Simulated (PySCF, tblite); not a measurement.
**C₄H₁₂AlBrSi₂: geometry, infrared bands and NMR shifts**

Aim: predict the infrared bands and NMR shifts of C₄H₁₂AlBrSi₂ (`[SiH3]C[C]1([AlH][Br])C[SiH2]C1`).

The runs use tblite 0.8.0 and PySCF 2.14.0, with density-fitted response routines of our own; the level of theory stands in each step. All values are computed, except where a source is named. Atoms count from 0, in the outputs and in this text.

## Step 1: The molecule as given

20 atoms, charge 0, multiplicity 1; geometry from: force field or distance geometry start.

Bonds of the start (Å): Si0–C1 1.89, C1–C2 1.49, C2–Al3 1.99, Al3–Br4 2.37, C2–C5 1.51, C5–Si6 1.87, Si6–C7 1.85, C7–C2 1.50, Si0–H8 1.47, Si0–H9 1.45, Si0–H10 1.48, C1–H11 1.11, C1–H12 1.09, Al3–H13 1.60, C5–H14 1.10, C5–H15 1.10, Si6–H16 1.45, Si6–H17 1.46, C7–H18 1.12, C7–H19 1.09.

## Step 2: Optimising the geometry with GFN2-xTB

What the job is given:

```
{"job": {"kind": "relax", "xc": "GFN2-xTB", "basis": "xTB"}, "charge": 0, "multiplicity": 1}
Si     2.458300     0.477300     0.020600
C      0.983100     0.273200    -1.139600
C     -0.197100     0.031100    -0.271200
Al    -0.567600     1.552200     0.962500
Br    -2.352800     2.998600     0.385600
C     -0.143000    -1.296500     0.449600
Si    -1.978100    -1.111600     0.729000
C     -1.444700    -0.493900    -0.928100
H      2.368500    -0.559500     1.060000
H      3.723700     0.393800    -0.683500
H      2.400800     1.821100     0.627200
H      1.143800    -0.555000    -1.856600
H      0.817100     1.199500    -1.686100
H      0.701700     2.222800     1.672500
H      0.456300    -1.269900     1.371800
H      0.026700    -2.166300    -0.209700
H     -2.387100    -0.118800     1.706400
H     -2.602400    -2.432100     0.791800
H     -2.129300     0.302500    -1.320500
H     -1.282900    -1.257900    -1.684800
```

The run is started by

```bash
$ OMP_NUM_THREADS=1 python probes_run.py task.json out
```

The driver reads the jobs from task.json and runs them one after another.

Output:

```text
step      E/eV     max force
  0    -633.07281    4.509
  1    -633.50079    1.580
  2    -633.72520    1.550
  3    -633.94537    1.030
  4    -634.03610    0.942
  5    -634.13794    0.618
  6    -634.17033    0.566
  7    -634.20781    0.553
  8    -634.24110    0.561
  9    -634.27984    0.611
 10    -634.31771    0.607
 11    -634.34731    0.390
 12    -634.36607    0.395
 13    -634.37946    0.340
 14    -634.39075    0.272
 15    -634.40333    0.320
 16    -634.42059    0.325
 17    -634.44160    0.376
 18    -634.46152    0.319
 19    -634.47549    0.220
 20    -634.48521    0.223
 21    -634.49499    0.227
 22    -634.50585    0.268
 23    -634.51743    0.269
 24    -634.52809    0.219
 25    -634.53659    0.202
 26    -634.54420    0.174
 27    -634.55186    0.264
 28    -634.55894    0.312
 29    -634.56546    0.259
 30    -634.57153    0.180
 31    -634.57730    0.189
 32    -634.58344    0.189
 33    -634.58995    0.221
 34    -634.59623    0.214
 35    -634.60275    0.205
 36    -634.60948    0.205
 37    -634.61549    0.236
 38    -634.62095    0.218
 39    -634.62642    0.145
 40    -634.63171    0.152
 41    -634.63593    0.152
 42    -634.63859    0.242
 43    -634.64130    0.152
 44    -634.64389    0.096
 45    -634.64763    0.134
 46    -634.65048    0.151
 47    -634.65403    0.122
 48    -634.65657    0.101
 49    -634.65900    0.100
 50    -634.66139    0.114
 51    -634.66419    0.126
 52    -634.66769    0.138
 53    -634.67186    0.150
 54    -634.67571    0.116
 55    -634.67807    0.092
 56    -634.67920    0.062
 57    -634.68005    0.066
 58    -634.68109    0.087
 59    -634.68231    0.096
 60    -634.68363    0.111
 61    -634.68488    0.076
 62    -634.68593    0.070
 63    -634.68678    0.073
 64    -634.68756    0.065
 65    -634.68844    0.071
 66    -634.68955    0.081
 67    -634.69079    0.098
 68    -634.69192    0.086
 69    -634.69287    0.056
 70    -634.69383    0.069
 71    -634.69500    0.081
 72    -634.69641    0.112
 73    -634.69804    0.118
 74    -634.69997    0.123
 75    -634.70235    0.122
 76    -634.70522    0.117
 77    -634.70789    0.129
 78    -634.71023    0.117
 79    -634.71273    0.115
 80    -634.71587    0.102
 81    -634.71845    0.111
 82    -634.72175    0.120
 83    -634.72452    0.127
 84    -634.72696    0.103
 85    -634.72894    0.092
 86    -634.73072    0.100
 87    -634.73114    0.163
 88    -634.73305    0.091
 89    -634.73413    0.072
 90    -634.73658    0.088
 91    -634.73832    0.080
 92    -634.74015    0.117
 93    -634.74171    0.097
 94    -634.74313    0.057
 95    -634.74377    0.053
 96    -634.74422    0.043
 97    -634.74469    0.058
 98    -634.74538    0.058
 99    -634.74623    0.061
100    -634.74698    0.041
101    -634.74743    0.047
102    -634.74776    0.044
103    -634.74807    0.032
104    -634.74839    0.037
105    -634.74869    0.042
106    -634.74895    0.040
107    -634.74920    0.032
108    -634.74944    0.030
109    -634.74972    0.031
110    -634.75002    0.039
111    -634.75029    0.035
112    -634.75049    0.033
113    -634.75067    0.036
114    -634.75092    0.048
115    -634.75133    0.075
116    -634.75191    0.083
117    -634.75243    0.055
118    -634.75274    0.031
119    -634.75294    0.038
120    -634.75316    0.052
121    -634.75347    0.064
122    -634.75382    0.053
123    -634.75415    0.039
124    -634.75443    0.039
125    -634.75470    0.045
126    -634.75494    0.045
127    -634.75514    0.049
128    -634.75531    0.032
129    -634.75554    0.033
130    -634.75569    0.039
131    -634.75593    0.034
132    -634.75617    0.036
133    -634.75651    0.045
134    -634.75691    0.044
135    -634.75732    0.047
136    -634.75764    0.037
137    -634.75787    0.035
138    -634.75810    0.031
139    -634.75838    0.031
140    -634.75869    0.036
141    -634.75900    0.034
142    -634.75929    0.035
143    -634.75955    0.043
144    -634.75979    0.030
145    -634.75999    0.028
146    -634.76014    0.021
147    -634.76022    0.022
148    -634.76033    0.020
149    -634.76042    0.020
150    -634.76052    0.015
151    -634.76060    0.021
152    -634.76066    0.020
153    -634.76070    0.013
154    -634.76073    0.010
155    -634.76075    0.009
```

Relaxation path: (not every step is listed)

```
step  energy from step 0 (eV)  largest force (eV/Å)
   0                   0.0000                4.5095
   1                  -0.4280                1.5795
   2                  -0.6524                1.5504
   3                  -0.8726                1.0297
   4                  -0.9633                0.9421
   5                  -1.0651                0.6177
   6                  -1.0975                0.5658
   7                  -1.1350                0.5533
   8                  -1.1683                0.5613
  22                  -1.4330                0.2676
  36                  -1.5367                0.2051
  50                  -1.5886                0.1142
  64                  -1.6147                0.0648
  78                  -1.6374                0.1169
  92                  -1.6673                0.1169
 106                  -1.6761                0.0404
 120                  -1.6803                0.0522
 134                  -1.6841                0.0439
 148                  -1.6875                0.0202
 150                  -1.6877                0.0152
 151                  -1.6878                0.0212
 152                  -1.6879                0.0202
 153                  -1.6879                0.0127
 154                  -1.6879                0.0095
 155                  -1.6879                0.0092
```

Close pairs (by a distance rule), those that changed most:

```csv
bond,before (Å),after (Å),change (Å)
Al3–Br4,2.369,2.257,-0.112
Al3–H13,1.602,1.539,-0.063
Si6–C7,1.847,1.904,+0.057
C1–C2,1.485,1.540,+0.055
C2–C7,1.505,1.559,+0.054
C2–C5,1.512,1.555,+0.043
C5–Si6,1.865,1.907,+0.041
Si0–H10,1.475,1.516,+0.040
```

The next job starts from the end point, and lists it.

## Step 3: Infrared spectrum with GFN2-xTB

What the job is given:

```
{"job": {"kind": "ir", "xc": "GFN2-xTB", "basis": "xTB"}, "charge": 0, "multiplicity": 1}
Si     2.509102     0.490535    -0.261741
C      0.904916     0.041742    -1.164056
C     -0.296701     0.080124    -0.201341
Al    -0.286505     1.779730     0.879920
Br    -0.473368     3.857059     0.017080
C     -0.219909    -1.024296     0.890538
Si    -2.016034    -1.550893     0.528032
C     -1.623927    -0.349877    -0.896572
H      3.040044    -0.606405     0.544795
H      3.536195     1.016113    -1.156253
H      2.081207     1.585034     0.695513
H      0.970602    -0.941322    -1.642197
H      0.735492     0.764387    -1.971055
H     -0.383723     1.685165     2.412704
H     -0.011111    -0.631550     1.894705
H      0.535946    -1.780527     0.676251
H     -3.007063    -1.070272     1.494440
H     -2.238982    -2.958577     0.199972
H     -2.320828     0.468802    -1.091318
H     -1.440503    -0.844293    -1.852452
```

Output:

```text
mode    cm-1     km/mol
  1      29.0      0.35
  2      47.1      0.11
  3      66.5      3.26
  4      94.7      1.76
  5     126.7      4.41
  6     157.3     17.85
  7     182.5      8.77
  8     192.0      1.69
  9     284.3      9.17
 10     338.3     64.02
 11     357.9    129.37
 12     413.4     79.93
 13     436.0     15.32
 14     453.9      3.89
 15     472.2     15.85
 16     499.1     45.70
 17     537.5    135.42
 18     586.4      6.49
 19     612.4    151.48
 20     650.5    450.41
 21     697.9      3.26
 22     723.6     84.52
 23     749.4     56.13
 24     766.1      9.88
 25     769.6    245.91
 26     777.5    305.75
 27     785.0    200.03
 28     799.5    102.27
 29     812.6    203.28
 30     827.3     91.85
 31     891.5     42.66
 32    1024.1     14.12
 33    1038.7      1.81
 34    1041.1      4.57
 35    1105.5      2.30
 36    1160.7      1.95
 37    1191.2     19.51
 38    1194.6      5.57
 39    1239.2      6.41
 40    1457.2      2.65
 41    1468.2      3.63
 42    1475.6      1.33
 43    1799.5    199.91
 44    1805.5    722.89
 45    2245.2    346.39
 46    2268.7    395.46
 47    2287.5    330.79
 48    2302.1    280.33
 49    2865.1     31.53
 50    2905.3     52.44
 51    2926.1     18.84
 52    2934.3     56.73
 53    2962.2     24.30
 54    2965.5     46.35
```

The strongest bands and the atoms that carry them (share of the mass-weighted mode):

```
cm⁻¹  km/mol               atoms
 650   450.4  H13 65 %, Al3 21 %
 770   245.9  H17 39 %, H16 34 %
 778   305.8    H8 36 %, H9 33 %
1806   722.9            H10 94 %
2245   346.4            H16 95 %
2269   395.5            H17 95 %
2288   330.8             H8 96 %
2302   280.3             H9 97 %
```

## Step 4: Shielding tensors: PBE0/pcSseg-1

The job, as its differences from that of step 3:

```diff
@@ -1,2 +1,2 @@
-{"job": {"kind": "ir", "xc": "GFN2-xTB", "basis": "xTB"}, "charge": 0, "multiplicity": 1}
+{"job": {"kind": "nmr", "xc": "PBE0", "basis": "pcSseg-1"}, "charge": 0, "multiplicity": 1}
 Si     2.509102     0.490535    -0.261741
```

With the program's defaults for keys left out, this is: GIAO PBE0/pcSseg-1 NMR shielding, non-relativistic, gas phase.

Output:

```text
coarse grid: 76896 points
cycle   1  E = -3553.9945557248  dE = -6.322e-01  |g| = 8.238e-01  |ddm| = 4.141e+00
cycle   2  E = -3553.9379424482  dE =  5.661e-02  |g| = 7.340e-01  |ddm| = 1.264e+00
cycle   3  E = -3554.0513068844  dE = -1.134e-01  |g| = 2.612e-01  |ddm| = 1.090e+00
cycle   4  E = -3554.0694352480  dE = -1.813e-02  |g| = 4.483e-02  |ddm| = 3.352e-01
cycle   5  E = -3554.0698375857  dE = -4.023e-04  |g| = 1.711e-02  |ddm| = 6.213e-02
cycle   6  E = -3554.0699039514  dE = -6.637e-05  |g| = 2.106e-03  |ddm| = 1.698e-02
cycle   7  E = -3554.0699046160  dE = -6.645e-07  |g| = 6.243e-04  |ddm| = 2.623e-03
final grid: 158112 points
cycle   8  E = -3554.0698719404  dE = -1.529e-07  |g| = 7.364e-04  |ddm| = 3.042e-03
cycle   9  E = -3554.0698718572  dE =  8.321e-08  |g| = 9.444e-04  |ddm| = 1.691e-03
cycle  10  E = -3554.0698720665  dE = -2.093e-07  |g| = 8.336e-05  |ddm| = 9.640e-04
cycle  11  E = -3554.0698720681  dE = -1.614e-09  |g| = 1.500e-05  |ddm| = 1.034e-04
cycle  12  E = -3554.0698720681  dE = -3.183e-11  |g| = 8.876e-06  |ddm| = 2.943e-05
converged SCF energy = -3554.0698720681

GIAO shielding tensors (ppm)
atom      isotropic    diamagn.    paramagn.     s11        s22        s33       span
  0 Si     402.983     880.003    -477.020    363.394    397.098    448.457     85.062
  1 C      157.734     250.003     -92.270    140.495    145.028    187.678     47.183
  2 C      151.677     254.008    -102.331    139.072    144.743    171.216     32.144
  3 Al     334.977     796.271    -461.294    280.424    347.130    377.377     96.953
  4 Br    2576.788    3125.818    -549.030   2259.828   2662.075   2808.463    548.635
  5 C      165.345     253.142     -87.797    144.717    154.955    196.364     51.648
  6 Si     398.096     880.621    -482.525    356.051    403.814    434.421     78.370
  7 C      160.918     249.622     -88.704    137.260    144.281    201.214     63.954
  8 H       27.428      29.595      -2.167     23.938     26.094     32.253      8.315
  9 H       27.423      28.761      -1.338     24.091     24.456     33.723      9.632
 10 H       28.247      30.234      -1.987     24.140     29.352     31.249      7.110
 11 H       30.600      32.218      -1.619     27.072     29.587     35.140      8.067
 12 H       29.969      31.837      -1.868     26.330     28.182     35.395      9.065
 13 H       26.421      29.842      -3.421     22.591     25.165     31.509      8.919
 14 H       29.533      32.613      -3.080     26.254     27.770     34.577      8.323
 15 H       30.571      33.099      -2.528     26.865     29.662     35.185      8.321
 16 H       27.011      29.570      -2.559     24.176     25.217     31.640      7.464
 17 H       26.885      29.208      -2.323     23.682     24.182     32.790      9.109
 18 H       29.674      30.725      -1.052     24.986     28.673     35.362     10.376
 19 H       30.303      31.663      -1.360     27.181     28.539     35.190      8.008
```

It took 2.4 min on 1 thread of Arm Neoverse N1, shared host; peak memory 1.1 GiB.

The references, computed at this level on geometries of the same kind, shield at (ppm): ¹H TMS 31.72, ¹³C TMS 186.9, ²⁹Si TMS 349.2, ²⁷Al AlH4- 490.0, ⁷⁹Br HBr 2622. Their shielding less the atom's gives the shift. The references are single molecules in the gas phase. Shifts against hydride references such as AlH4− lie on their own scale. Atoms listed in one row are averaged.

| atoms | environment | σ (ppm) | δ (ppm) |
| --- | --- | --- | --- |
| C2 | fully substituted sp3 carbon bonded to Al | 151.7 | 35.2 |
| C1 | sp3 CH2 bonded to Si | 157.7 | 29.2 |
| C5, C7 | sp3 CH2 bonded to Si | 163.1 | 23.8 |
| H13 | hydrogen on an aluminium bonded to C, Br | 26.42 | 5.30 |
| H17 | hydrogen on a silicon bonded to 2 C, in a 4-membered ring | 26.88 | 4.83 |
| H16 | hydrogen on a silicon bonded to 2 C, in a 4-membered ring | 27.01 | 4.71 |
| H8, H9, H10 | hydrogen on a silicon bonded to C | 27.70 | 4.02 |
| H14, H18 | hydrogen on an sp3 CH2 bonded to Si | 29.60 | 2.11 |
| H11, H12 | hydrogen on an sp3 CH2 bonded to Si | 30.28 | 1.43 |
| H15, H19 | hydrogen on an sp3 CH2 bonded to Si | 30.44 | 1.28 |
| Si6 | silicon bonded to 2 C, 2 H, in a 4-membered ring | 398.1 | -48.9 |
| Si0 | silicon bonded to C, 3 H | 403.0 | -53.8 |
| Al3 | aluminium bonded to C, Br, H | 335.0 | 155.0 |
| Br4 | bromine bonded to Al | 2577 | 45 |

The run also stored atomic charges by several schemes (e):

```csv
atoms,Mulliken,IAO,Hirshfeld,ESP fit
Si0,0.52,0.64,0.34,0.41
C1,-0.39,-0.52,-0.16,-0.45
C2,-0.77,-0.27,-0.11,0.17
Al3,0.93,0.73,0.43,0.52
Br4,-0.41,-0.29,-0.19,-0.26
"C5, C7",-0.38,-0.54,-0.17,-0.34
Si6,0.61,0.74,0.35,0.45
```

Mayer bond orders: Si0–C1 0.93, C1–C2 1.01, C2–Al3 0.74, Al3–Br4 0.95, C2–C5 0.92, C5–Si6 0.92, Si6–C7 0.93, C7–C2 0.95.

Ring of atoms C2, C5, Si6, C7: NICS(0) 0.5, NICS(1) -0.9, NICS(1)zz 6.4 ppm (means of both faces).

The fields below are evaluated on a grid from the run's orbitals.

Frontier orbitals at PBE0/pcSseg-1, with the share of their density that lies nearest to each atom:

```csv
orbital,energy (eV),lies on
HOMO,-7.15,C2 33 %; Al3 12 %; Br4 10 %
LUMO,-1.22,"Al3 34 %; H10, H13 about 14 % each; Br4 8 %"
```

ELF in a plane through or near 4 of the atoms.

Values, 10 rows by 14 columns:
```
0.00 0.00 0.00 0.00 0.00 0.00 0.00 0.00 0.00 0.00 0.00 0.00 0.00 0.00
0.00 0.00 0.00 0.00 0.20 0.45 0.25 0.01 0.00 0.00 0.00 0.00 0.00 0.00
0.00 0.00 0.00 0.02 0.48 0.56 0.31 0.09 0.01 0.00 0.00 0.00 0.00 0.00
0.00 0.00 0.00 0.00 0.03 0.29 0.77 0.05 0.06 0.00 0.32 0.28 0.00 0.00
0.00 0.00 0.01 0.61 1.00 0.35 0.48 0.84 0.06 0.23 0.98 0.99 0.18 0.00
0.00 0.01 0.72 0.73 0.72 0.31 0.22 0.85 0.55 0.38 0.50 0.35 0.03 0.00
0.00 0.01 0.90 0.87 0.14 0.44 0.06 0.20 0.17 0.28 1.00 1.00 0.52 0.00
0.00 0.00 0.01 0.02 0.04 0.01 0.01 0.00 0.00 0.01 0.63 0.56 0.00 0.00
0.00 0.00 0.00 0.00 0.00 0.00 0.00 0.00 0.00 0.00 0.00 0.00 0.00 0.00
0.00 0.00 0.00 0.00 0.00 0.00 0.00 0.00 0.00 0.00 0.00 0.00 0.00 0.00
```
The map spans 12.6 Å across and 12.0 Å up, centred on the molecule. Atoms in the plane (x, y in Å): Si0 (-2.4, -0.7), Al3 (-0.5, 1.9), Si6 (2.6, -0.3), H17 (3.4, -1.5).

log10 of the density (e/Å³) in the same plane.

Ten even steps from '0' (-4.0) to '9' (2.0):
```
0000000000000000000000000000
0000000012222100000000000000
0000001233333321000000000000
0000001334444332100000000000
0000002344554443210000000000
0000012344555544321111110000
0000012334458754322233221000
0000123444457755434454432100
0001234565555665445565532100
0012334566555666555665532100
0013455687555666667975432100
0123456698655556555666543100
0013455555554455445566543100
0012333444433333333445432100
0001122233222222222233321000
0000001111111000000111100000
0000000000000000000000000000
0000000000000000000000000000
0000000000000000000000000000
0000000000000000000000000000
```
The map spans 12.6 Å across and 12.0 Å up, centred on the molecule. Atoms in the plane (x, y in Å): Si0 (-2.4, -0.7), Al3 (-0.5, 1.9), Si6 (2.6, -0.3), H17 (3.4, -1.5).

On the surface of density 0.002 e/bohr³ the electrostatic potential runs from -0.69 V near Br4 to 1.67 V near Al3.

## Step 5: What came out

```
                                                               quantity                                         value
                              strongest single infrared mode (GFN2-xTB)                         1806 cm⁻¹, 723 km/mol
                                           zero-point energy (GFN2-xTB)                                 84.1 kcal/mol
¹³C shifts against TMS (PBE0/pcSseg-1, means over atoms taken as alike)                          35.2, 29.2, 23.8 ppm
 ¹H shifts against TMS (PBE0/pcSseg-1, means over atoms taken as alike)  5.30, 4.83, 4.71, 4.02, 2.11, 1.43, 1.28 ppm
                                ²⁹Si shifts against TMS (PBE0/pcSseg-1)                              -48.9, -53.8 ppm
                              ²⁷Al shifts against AlH4- (PBE0/pcSseg-1)                                     155.0 ppm
                                ⁷⁹Br shifts against HBr (PBE0/pcSseg-1)                                        45 ppm
                                  surface potential, least and greatest                            -0.69 V and 1.67 V
```

What this shows: Over 155 steps the energy fell by 1.688 eV; of the close pairs, Al3–Br4 changed most, 2.369 to 2.257 Å. No mode is imaginary among the 54: a minimum at this level. The strongest single mode, at 1806 cm⁻¹, moves mainly H10. Unscaled tight-binding wavenumbers are off by several per cent, some by more. Its intensities can rank the bands wrongly. At PBE0/pcSseg-1: The widest tensor belongs to Br4: span 549 ppm, with a paramagnetic part of -549 ppm. At PBE0/pcSseg-1, counted by nearest atom on the grid, the HOMO lies on C2 33 %; Al3 12 %, the LUMO on Al3 34 %; H10, H13 about 14 % each. Spin-orbit coupling is left out, which matters for shieldings and couplings at and beside the heavy atoms.
